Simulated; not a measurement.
# C2H7Ga: molecular dynamics

Aim: follow the molecule's vibrations and see whether its bonds hold. The start is relaxed first. Runs: 40 steps of 2 fs under a Langevin thermostat at 50 K; 100 steps of 1 fs at constant energy, with velocities drawn for 500 K; 100 steps of 0.5 fs at constant energy (fourth-order Milne integrator), with velocities drawn for 200 K.

Method: RKS B3LYP/def2-SVP.

### Step 1. The structure to begin with

Bond lengths: Ga1–C2 1.980 Å, C2–H3 1.110 Å, C2–H4 1.110 Å, C2–C5 1.520 Å, C5–H6 1.110 Å, C5–H7 1.110 Å, C5–H8 1.110 Å, Ga1–H9 1.570 Å, Ga1–H10 1.570 Å. Angles (14 of 15 angles, heavy atoms first): Ga1–C2–C5 109.5°, Ga1–C2–H3 109.5°, Ga1–C2–H4 109.5°, H3–C2–C5 109.4°, H4–C2–C5 109.4°, C2–Ga1–H9 120.0°, C2–Ga1–H10 120.0°, C2–C5–H6 109.5°, C2–C5–H7 109.5°, C2–C5–H8 109.5°, H3–C2–H4 109.4°, H9–Ga1–H10 120.0°, H6–C5–H7 109.4°, H6–C5–H8 109.4°.

As a file:

```xyz
10

Ga    0.0000    0.0000    0.0000
C     0.0000    0.0000    1.9800
H    -0.9996   -0.3092    2.3505
H     0.7676   -0.7111    2.3505
C     0.3177    1.3971    2.4874
H     0.9159    1.3257    3.4196
H     0.8975    1.9479    1.7176
H    -0.6280    1.9396    2.6959
H     1.3596    0.0000   -0.7850
H    -1.3596    0.0000   -0.7850
```

### Step 2. Relaxing the start

input.yaml reads:

```yaml
crystal:
  periodic: [false, false, false]
  atoms:
    - { symbol: Ga, position_ang: [0.0, 0.0, 0.0] }
    - { symbol: C, position_ang: [0.0, 0.0, 1.98] }
    - { symbol: H, position_ang: [-0.9996, -0.3092, 2.3505] }
    - { symbol: H, position_ang: [0.7676, -0.7111, 2.3505] }
    - { symbol: C, position_ang: [0.3177, 1.3971, 2.4874] }
    - { symbol: H, position_ang: [0.9159, 1.3257, 3.4196] }
    - { symbol: H, position_ang: [0.8975, 1.9479, 1.7176] }
    - { symbol: H, position_ang: [-0.628, 1.9396, 2.6959] }
    - { symbol: H, position_ang: [1.3596, 0.0, -0.785] }
    - { symbol: H, position_ang: [-1.3596, 0.0, -0.785] }
basis:
  gaussian: { orbitals: def2-SVP }
hamiltonian:
  xc: b3lyp
relax:
  f_tol: 0.02
  max_steps: 40
```

Run with:

```
$ dft run input.yaml --threads 1 --pin off --max-ram 2048MiB --backend cpu --events-out ev --progress --plain --runs-dir out
```

The program printed, shortened:

```text
Warning: RAYON_NUM_THREADS=1 ignored (pool sized by the plan → 1); use --threads N
[...]
Functional definition: B3LYP
[...]
1055 factors; integrals over basis functions are off by at most 5.6e-4 eV
[...]
mean field -54558.71211763 eV, -2004.9956890994 hartree, gradient 1.6e-5 eV, S^2 0.000000; 0 other end points of the search recorded, 0 dependent functions left out
[...]
reference -54558.71236172 eV, -2004.9956980698 hartree; 25, 25 occupied and 70, 70 virtual orbitals, 1055 factors
relax step   1: F+E_penalty+E_count = -54558.71211763 eV  Δ(F+E_penalty+E_count) = +0.000e0 eV  max|allowed force component| = 7.715e-1 eV/Å  Δτ_max = 0.0000 Å  (25 SCF iters, accepted)
[...]
relax step   4: F+E_penalty+E_count = -54558.86524467 eV  Δ(F+E_penalty+E_count) = -2.738e-2 eV  max|allowed force component| = 1.271e-1 eV/Å  Δτ_max = 0.2000 Å  (26 SCF iters, accepted)
[...]
relax step   7: F+E_penalty+E_count = -54558.87549260 eV  Δ(F+E_penalty+E_count) = -3.589e-3 eV  max|allowed force component| = 7.911e-2 eV/Å  Δτ_max = 0.0169 Å  (25 SCF iters, accepted)
[...]
relax step  10: F+E_penalty+E_count = -54558.88514886 eV  Δ(F+E_penalty+E_count) = -1.012e-3 eV  max|allowed force component| = 2.509e-1 eV/Å  Δτ_max = 0.1952 Å  (27 SCF iters, accepted)
[...]
relax step  11: F+E_penalty+E_count = -54558.88345805 eV  Δ(F+E_penalty+E_count) = +1.691e-3 eV  max|allowed force component| = 2.927e-1 eV/Å  Δτ_max = 0.1084 Å  (25 SCF iters, rejected (line search))
[...]
relax step  12: F+E_penalty+E_count = -54558.89293148 eV  Δ(F+E_penalty+E_count) = -7.783e-3 eV  max|allowed force component| = 1.030e-1 eV/Å  Δτ_max = 0.0542 Å  (24 SCF iters, accepted)
[...]
1055 factors; integrals over basis functions are off by at most 5.4e-4 eV
```

### Step 3. The log goes on: start relaxed

Output, continued, shortened:

```text
mean field -54558.89736839 eV, -2005.0024969394 hartree, gradient 7.4e-5 eV, S^2 0.000000; 0 other end points of the search recorded, 0 dependent functions left out
[...]
reference -54558.89761382 eV, -2005.0025059589 hartree; 25, 25 occupied and 70, 70 virtual orbitals, 1055 factors
relax step  13: F+E_penalty+E_count = -54558.89736839 eV  Δ(F+E_penalty+E_count) = -4.437e-3 eV  max|allowed force component| = 2.196e-2 eV/Å  Δτ_max = 0.0998 Å  (24 SCF iters, accepted)
[...]
relax step  15: F+E_penalty+E_count = -54558.90199844 eV  Δ(F+E_penalty+E_count) = -9.663e-4 eV  max|allowed force component| = 1.495e-1 eV/Å  Δτ_max = 0.1489 Å  (26 SCF iters, accepted)
[...]
relax step  17: F+E_penalty+E_count = -54558.90564938 eV  Δ(F+E_penalty+E_count) = -1.370e-3 eV  max|allowed force component| = 1.020e-2 eV/Å  Δτ_max = 0.0552 Å  (24 SCF iters, accepted)
[...]
Atom 0 at    -0.145161    -0.006323    -0.052786 Å, force     0.001360     0.002890    -0.009429 eV/Å
Atom 1 at    -0.118716     0.109041     1.934637 Å, force     0.006388     0.015666     0.004423 eV/Å
Atom 2 at    -1.167439     0.001526     2.270489 Å, force     0.003580     0.000136    -0.000128 eV/Å
Atom 3 at     0.380303    -0.812071     2.291275 Å, force    -0.001690    -0.000429     0.002442 eV/Å
Atom 4 at     0.529592     1.355211     2.550466 Å, force    -0.003725    -0.018925    -0.007672 eV/Å
Atom 5 at     0.504284     1.331578     3.654256 Å, force     0.001815     0.005492    -0.009293 eV/Å
Atom 6 at     1.586830     1.455947     2.252307 Å, force    -0.016044     0.004824     0.004839 eV/Å
Atom 7 at     0.019618     2.280578     2.234018 Å, force     0.010331    -0.006970     0.004879 eV/Å
Atom 8 at     0.508047     1.123980    -0.948203 Å, force    -0.011407    -0.018588     0.008700 eV/Å
Atom 9 at    -0.826257    -1.249468    -0.754959 Å, force     0.009392     0.015905     0.001238 eV/Å
Dipole moment:    -0.001626     0.002412     0.160827 e Å
```

Wall time 88 s (1 thread of Arm Neoverse V1, shared host); peak memory 0.2 GiB.

Relaxation path:

| step | energy from step 1 (eV) | largest force component (eV/Å) |
| --- | --- | --- |
| 1 | 0.0000 | 0.7715 |
| 2 | -0.0985 | 0.3116 |
| 3 | -0.1257 | 0.1876 |
| 4 | -0.1531 | 0.1271 |
| 5 | -0.1590 | 0.1195 |
| 6 | -0.1598 | 0.2293 |
| 7 | -0.1634 | 0.0791 |
| 8 | -0.1694 | 0.0365 |
| 9 | -0.1720 | 0.0875 |
| 10 | -0.1730 | 0.2509 |
| 11x | -0.1713 | 0.2927 |
| 12 | -0.1808 | 0.1030 |
| 13 | -0.1852 | 0.0220 |
| 14 | -0.1889 | 0.0736 |
| 15 | -0.1899 | 0.1495 |
| 16 | -0.1922 | 0.0864 |
| 17 | -0.1935 | 0.0102 |
| 18 | -0.1945 | 0.0399 |
| 19x | -0.1912 | 0.1618 |
| 20 | -0.1950 | 0.0199 |
| 21 | -0.1952 | 0.0189 |

Step 1 is the start. 2 steps were tried and not accepted (11, 19; marked x where the table lists them).

After: Bond lengths: Ga1–C2 1.991 Å, C2–H3 1.106 Å, C2–H4 1.107 Å, C2–C5 1.534 Å, C5–H6 1.104 Å, C5–H7 1.103 Å, C5–H8 1.103 Å, Ga1–H9 1.583 Å, Ga1–H10 1.582 Å. Angles (14 of 15 angles, heavy atoms first): Ga1–C2–C5 117.0°, Ga1–C2–H3 106.5°, Ga1–C2–H4 106.2°, H3–C2–C5 111.0°, H4–C2–C5 110.9°, C2–Ga1–H9 121.2°, C2–Ga1–H10 119.6°, C2–C5–H6 112.0°, C2–C5–H7 111.8°, C2–C5–H8 111.8°, H3–C2–H4 104.4°, H9–Ga1–H10 119.2°, H6–C5–H7 107.1°, H6–C5–H8 107.1°.

### Step 4. Run 1

40 steps of 2 fs under a Langevin thermostat at 50 K, from the relaxed start.

input.yaml reads:

```yaml
crystal:
  periodic: [false, false, false]
  atoms:
    - { symbol: Ga, position_ang: [-0.145161, -0.006323, -0.052786] }
    - { symbol: C, position_ang: [-0.118716, 0.109041, 1.934637] }
    - { symbol: H, position_ang: [-1.167439, 0.001526, 2.270489] }
    - { symbol: H, position_ang: [0.380303, -0.812071, 2.291275] }
    - { symbol: C, position_ang: [0.529592, 1.355211, 2.550466] }
    - { symbol: H, position_ang: [0.504284, 1.331578, 3.654256] }
    - { symbol: H, position_ang: [1.58683, 1.455947, 2.252307] }
    - { symbol: H, position_ang: [0.019618, 2.280578, 2.234018] }
    - { symbol: H, position_ang: [0.508047, 1.12398, -0.948203] }
    - { symbol: H, position_ang: [-0.826257, -1.249468, -0.754959] }
basis:
  gaussian: { orbitals: def2-SVP }
hamiltonian:
  xc: b3lyp
md:
  timestep: 2.0
  n_steps: 40
  ensemble: nvt_langevin
  temperature: 50.0
  initial_velocities: maxwell_boltzmann
  seed: 164076
  friction: 0.05
```

Run with:

```
$ dft run input.yaml --threads 1 --pin off --max-ram 2048MiB --backend cpu --events-out ev --progress --plain --runs-dir out
```

The program printed, shortened:

```text
Warning: RAYON_NUM_THREADS=1 ignored (pool sized by the plan → 1); use --threads N
[...]
[... 1 set-up line as earlier in the session ...]
[...]
1053 factors; integrals over basis functions are off by at most 5.3e-4 eV
[...]
mean field -54558.90727115 eV, -2005.0028608590 hartree, gradient 3.0e-5 eV, S^2 0.000000; 0 other end points of the search recorded, 0 dependent functions left out
[...]
reference -54558.90751337 eV, -2005.0028697606 hartree; 25, 25 occupied and 70, 70 virtual orbitals, 1053 factors
md step     0: t =     0.00 fs  T =    45.0 K  F+E_penalty+E_count = -54558.90727115 eV  E_kin = 0.058167 eV  (25 SCF iters)
[...]
md step    10: t =    20.00 fs  T =    47.1 K  F+E_penalty+E_count = -54558.86913274 eV  E_kin = 0.060863 eV  (25 SCF iters)
[...]
md step    20: t =    40.00 fs  T =    48.6 K  F+E_penalty+E_count = -54558.86736268 eV  E_kin = 0.062777 eV  (24 SCF iters)
[...]
Total energy: -54558.87041920 eV, -2005.0015065752 hartree
Atom 0 at    -0.146896     0.004958    -0.051582 Å, force    -0.004358     0.150094    -0.307860 eV/Å
Atom 1 at    -0.089962     0.115735     1.923647 Å, force    -0.224407    -0.243485     0.164698 eV/Å
Atom 2 at    -1.152933    -0.049068     2.206862 Å, force     0.199182    -0.079060     0.134447 eV/Å
Atom 3 at     0.469136    -0.780224     2.271117 Å, force    -0.255591     0.081605     0.011911 eV/Å
Atom 4 at     0.481414     1.377314     2.585357 Å, force    -0.092141    -0.577044    -0.154253 eV/Å
Atom 5 at     0.392281     1.325141     3.687512 Å, force     0.027877     0.138365    -0.136224 eV/Å
Atom 6 at     1.543843     1.429248     2.325636 Å, force     0.259797     0.337185     0.111635 eV/Å
Atom 7 at    -0.014411     2.286149     2.222341 Å, force    -0.000729     0.178397     0.054628 eV/Å
Atom 8 at     0.384997     1.223416    -0.926784 Å, force    -0.024192    -0.120254    -0.000623 eV/Å
Atom 9 at    -0.798980    -1.252536    -0.783784 Å, force     0.114561     0.134198     0.121643 eV/Å
Dipole moment:     0.012676    -0.020911     0.171525 e Å
```

Run time: 2.7 min. Hardware: 1 thread of Arm Neoverse V1, shared host; peak memory 0.19 GiB.

### Step 5. Frames and traces

The trajectory, every 3 steps (energies from step 0):

| time (fs) | T (K) | potential energy change (meV/atom) |
| --- | --- | --- |
| 0.0 | 45 | 0.0 |
| 6.0 | 25 | 2.2 |
| 12.0 | 51 | 3.3 |
| 18.0 | 36 | 5.7 |
| 24.0 | 33 | 6.8 |
| 30.0 | 41 | 3.5 |
| 36.0 | 59 | 2.6 |
| 42.0 | 36 | 4.3 |
| 48.0 | 34 | 5.7 |
| 54.0 | 34 | 4.1 |
| 60.0 | 31 | 2.9 |
| 66.0 | 39 | 3.8 |
| 72.0 | 41 | 5.0 |
| 78.0 | 65 | 2.9 |
| 80.0 | 60 | 3.7 |

time (fs), T (K) and a bar:
```
      0.0         45 #################
      4.0         24 
      6.0         25 #
     10.0         41 ##############
     14.0         43 ###############
     18.0         36 ##########
     20.0         47 ###################
     24.0         33 ########
     28.0         45 #################
     32.0         38 ############
     34.0         46 ##################
     38.0         41 ##############
     42.0         36 ##########
     46.0         44 ################
     48.0         34 ########
     52.0         31 ######
     56.0         40 #############
     60.0         31 ######
     62.0         32 ######
     66.0         39 ############
     70.0         27 ###
     74.0         51 ######################
     76.0         61 ##############################
     80.0         60 #############################
```

### Step 6. Positions and forces

Positions (Å) and forces (eV/Å):

```xyz
10
time_fs=10.0 T=41 dE=0.0198
Ga   -0.141   -0.002   -0.049    0.237    0.221   -0.150
C    -0.137    0.097    1.939    0.250    0.137   -0.027
H    -1.183    0.002    2.275   -0.095    0.042    0.037
H     0.347   -0.833    2.300    0.030    0.109   -0.037
C     0.528    1.357    2.531   -0.177   -0.226    0.124
H     0.522    1.339    3.639    0.187   -0.053   -0.126
H     1.567    1.498    2.174   -0.172   -0.071    0.153
H    -0.033    2.260    2.253   -0.019    0.135   -0.136
H     0.524    1.133   -0.960   -0.098   -0.094    0.206
H    -0.739   -1.229   -0.816   -0.143   -0.199   -0.044
10
time_fs=20.0 T=47 dE=0.0381
Ga   -0.142    0.010   -0.045    0.065   -0.273    0.039
C    -0.129    0.098    1.941   -0.239   -0.343   -0.162
H    -1.178    0.060    2.261   -0.273   -0.250    0.085
H     0.335   -0.835    2.317   -0.036    0.064   -0.025
C     0.509    1.338    2.526    0.904    0.153   -0.009
H     0.583    1.308    3.626    0.031   -0.038    0.046
H     1.534    1.503    2.121   -0.278   -0.007    0.246
H    -0.069    2.225    2.272   -0.202    0.427   -0.100
H     0.559    1.149   -0.849    0.093    0.264   -0.188
H    -0.748   -1.205   -0.853   -0.065    0.003    0.069
10
time_fs=30.0 T=41 dE=0.0347
Ga   -0.138    0.017   -0.043    0.004   -0.245   -0.555
C    -0.131    0.079    1.933    0.202   -0.022    0.227
H    -1.166   -0.034    2.278   -0.322    0.031    0.058
H     0.342   -0.869    2.275    0.121    0.287   -0.021
C     0.507    1.343    2.550    0.251   -0.511   -0.052
H     0.568    1.284    3.653   -0.031    0.025   -0.074
H     1.532    1.522    2.174   -0.077   -0.098    0.065
H    -0.065    2.237    2.292   -0.206    0.237   -0.016
H     0.565    1.198   -0.845   -0.080   -0.067    0.025
H    -0.753   -1.208   -0.907    0.138    0.363    0.344
10
time_fs=40.0 T=49 dE=0.0399
Ga   -0.142    0.020   -0.040    0.083    0.309    0.316
C    -0.137    0.083    1.948    1.020   -0.084   -0.146
H    -1.158   -0.092    2.287   -0.385   -0.095    0.263
H     0.472   -0.790    2.281   -0.379   -0.027   -0.123
C     0.494    1.335    2.571   -0.086   -0.225    0.348
H     0.501    1.275    3.682    0.103    0.041   -0.292
H     1.535    1.479    2.225   -0.147    0.024    0.100
H    -0.072    2.232    2.311   -0.091    0.374   -0.101
H     0.468    1.199   -0.874    0.108    0.157   -0.099
H    -0.756   -1.175   -0.795   -0.228   -0.474   -0.265
10
time_fs=50.0 T=33 dE=0.0503
Ga   -0.144    0.018   -0.040   -0.318   -0.147   -0.343
C    -0.103    0.080    1.957   -0.369   -0.864   -0.290
H    -1.130   -0.131    2.320    0.049    0.011   -0.118
H     0.476   -0.830    2.257   -0.136    0.392   -0.010
C     0.454    1.337    2.574    1.000    0.089    0.312
H     0.484    1.279    3.676   -0.155    0.126    0.013
H     1.506    1.463    2.261    0.020    0.110    0.036
H    -0.049    2.262    2.277   -0.318    0.095   -0.020
H     0.396    1.250   -0.910   -0.039   -0.220    0.136
H    -0.790   -1.254   -0.821    0.266    0.409    0.285
10
time_fs=60.0 T=31 dE=0.0286
Ga   -0.145    0.011   -0.039    0.059    0.464    0.025
C    -0.093    0.060    1.944    0.107    0.118    0.224
H    -1.122   -0.116    2.319    0.128   -0.138   -0.114
H     0.506   -0.819    2.264   -0.174    0.093    0.025
C     0.464    1.356    2.574   -0.208   -0.635    0.043
H     0.393    1.317    3.675    0.131    0.039   -0.012
H     1.515    1.508    2.295    0.078    0.172    0.019
H    -0.123    2.220    2.250   -0.004    0.323   -0.113
H     0.384    1.232   -0.900    0.055    0.013    0.065
H    -0.749   -1.169   -0.836   -0.173   -0.448   -0.162
10
time_fs=70.0 T=27 dE=0.0568
Ga   -0.147    0.009   -0.041    0.015   -0.073   -0.462
C    -0.093    0.071    1.927    0.143    0.216    0.731
H    -1.136   -0.149    2.273    0.414    0.204   -0.068
H     0.499   -0.799    2.296   -0.167    0.170   -0.187
C     0.460    1.374    2.574    0.171   -0.173    0.580
H     0.397    1.355    3.689   -0.086   -0.134   -0.380
H     1.528    1.594    2.367   -0.172   -0.406   -0.210
H    -0.058    2.289    2.270   -0.370    0.085   -0.218
H     0.397    1.209   -0.914    0.024    0.065    0.029
H    -0.744   -1.219   -0.859    0.027    0.047    0.185
10
time_fs=80.0 T=60 dE=0.0371
Ga   -0.147    0.005   -0.052   -0.004    0.150   -0.308
C    -0.090    0.116    1.924   -0.224   -0.243    0.165
H    -1.153   -0.049    2.207    0.199   -0.079    0.134
H     0.469   -0.780    2.271   -0.256    0.082    0.012
C     0.481    1.377    2.585   -0.092   -0.577   -0.154
H     0.392    1.325    3.688    0.028    0.138   -0.136
H     1.544    1.429    2.326    0.260    0.337    0.112
H    -0.014    2.286    2.222   -0.001    0.178    0.055
H     0.385    1.223   -0.927   -0.024   -0.120   -0.001
H    -0.799   -1.252   -0.784    0.115    0.134    0.122
```

On run 1: Against a set 50 K the second half averages 40 K with a spread of 11 K. A step of 2 fs is long for atoms as light as 1 u, and this run prints no conserved energy by which to check it. No bond forms or breaks.

### Step 7. Run 2

100 steps of 1 fs at constant energy, with velocities drawn for 500 K, starting from the last frame of an earlier run, with new velocities.

input.yaml reads:

```yaml
crystal:
  periodic: [false, false, false]
  atoms:
    - { symbol: Ga, position_ang: [-0.146896, 0.004958, -0.051582] }
    - { symbol: C, position_ang: [-0.089962, 0.115735, 1.923647] }
    - { symbol: H, position_ang: [-1.152933, -0.049068, 2.206862] }
    - { symbol: H, position_ang: [0.469136, -0.780224, 2.271117] }
    - { symbol: C, position_ang: [0.481414, 1.377314, 2.585357] }
    - { symbol: H, position_ang: [0.392281, 1.325141, 3.687512] }
    - { symbol: H, position_ang: [1.543843, 1.429248, 2.325636] }
    - { symbol: H, position_ang: [-0.014411, 2.286149, 2.222341] }
    - { symbol: H, position_ang: [0.384997, 1.223416, -0.926784] }
    - { symbol: H, position_ang: [-0.79898, -1.252536, -0.783784] }
basis:
  gaussian: { orbitals: def2-SVP }
hamiltonian:
  xc: b3lyp
md:
  timestep: 1.0
  n_steps: 100
  ensemble: nve
  temperature: 500.0
  initial_velocities: maxwell_boltzmann
  seed: 85550
```

Run with:

```
$ dft run input.yaml --threads 1 --pin off --max-ram 2048MiB --backend cpu --events-out ev --progress --plain --runs-dir out
```

The program printed, shortened:

```text
Warning: RAYON_NUM_THREADS=1 ignored (pool sized by the plan → 1); use --threads N
[...]
[... 1 set-up line as earlier in the session ...]
[...]
1053 factors; integrals over basis functions are off by at most 5.4e-4 eV
[...]
mean field -54558.87017957 eV, -2005.0014977687 hartree, gradient 4.1e-5 eV, S^2 0.000000; 0 other end points of the search recorded, 0 dependent functions left out
[...]
reference -54558.87042268 eV, -2005.0015067029 hartree; 25, 25 occupied and 70, 70 virtual orbitals, 1053 factors
md step     0: t =     0.00 fs  T =   500.0 K  F+E_penalty+E_count = -54558.87017957 eV  E_kin = 0.517040 eV  conserved = -54558.35313957 eV  (24 SCF iters)
[...]
md step    12: t =    12.00 fs  T =   430.8 K  F+E_penalty+E_count = -54558.79682321 eV  E_kin = 0.445490 eV  conserved = -54558.35133305 eV  (25 SCF iters)
[...]
md step    24: t =    24.00 fs  T =   335.5 K  F+E_penalty+E_count = -54558.69627141 eV  E_kin = 0.346896 eV  conserved = -54558.34937539 eV  (25 SCF iters)
[...]
md step    36: t =    36.00 fs  T =   346.3 K  F+E_penalty+E_count = -54558.70764977 eV  E_kin = 0.358060 eV  conserved = -54558.34958998 eV  (26 SCF iters)
[...]
md step    48: t =    48.00 fs  T =   315.4 K  F+E_penalty+E_count = -54558.67530998 eV  E_kin = 0.326100 eV  conserved = -54558.34920995 eV  (25 SCF iters)
md step    49: t =    49.00 fs  T =   311.4 K  F+E_penalty+E_count = -54558.67119439 eV  E_kin = 0.322037 eV  conserved = -54558.34915748 eV  (25 SCF iters)
```

### Step 8. More of the same log: dynamics from the last frame of an earlier run

Output, continued, shortened:

```text
md step    50: t =    50.00 fs  T =   298.6 K  F+E_penalty+E_count = -54558.65818143 eV  E_kin = 0.308731 eV  conserved = -54558.34945070 eV  (25 SCF iters)
[...]
md step    62: t =    62.00 fs  T =   286.8 K  F+E_penalty+E_count = -54558.64595456 eV  E_kin = 0.296626 eV  conserved = -54558.34932902 eV  (25 SCF iters)
[...]
md step    74: t =    74.00 fs  T =   335.1 K  F+E_penalty+E_count = -54558.69648035 eV  E_kin = 0.346477 eV  conserved = -54558.35000380 eV  (25 SCF iters)
[...]
md step    86: t =    86.00 fs  T =   345.1 K  F+E_penalty+E_count = -54558.70764448 eV  E_kin = 0.356902 eV  conserved = -54558.35074215 eV  (25 SCF iters)
[...]
md step    98: t =    98.00 fs  T =   292.9 K  F+E_penalty+E_count = -54558.65191964 eV  E_kin = 0.302915 eV  conserved = -54558.34900432 eV  (25 SCF iters)
[...]
Atom 0 at    -0.142769    -0.001230    -0.060712 Å, force    -0.646909     0.338905     0.497185 eV/Å
Atom 1 at    -0.038046     0.131619     1.938395 Å, force    -0.284250    -1.820721    -0.347123 eV/Å
Atom 2 at    -0.983758    -0.263465     2.364140 Å, force    -0.175618     0.571416    -0.188830 eV/Å
Atom 3 at     0.569043    -0.795351     2.106866 Å, force     0.534103     0.579962     0.262771 eV/Å
Atom 4 at     0.415561     1.386367     2.620853 Å, force     0.049347     2.186246    -1.159609 eV/Å
Atom 5 at     0.544528     1.396150     3.678893 Å, force    -0.244713    -0.605660     1.471384 eV/Å
Atom 6 at     1.368848     1.848625     2.301073 Å, force     0.157986    -0.560897    -0.507663 eV/Å
Atom 7 at    -0.291591     2.236578     2.402514 Å, force     0.143157    -0.624779     0.234921 eV/Å
Atom 8 at     0.964007     0.352234    -1.058907 Å, force     0.723743     0.173187    -0.269789 eV/Å
Atom 9 at    -1.466528    -0.461758    -0.758825 Å, force    -0.256846    -0.237659     0.006753 eV/Å
Dipole moment:     0.061059    -0.010772     0.179723 e Å
```

Run time: 6.8 min. Hardware: 1 thread of Arm Neoverse V1, shared host; peak memory 0.19 GiB.

[end of part 1 of 2]
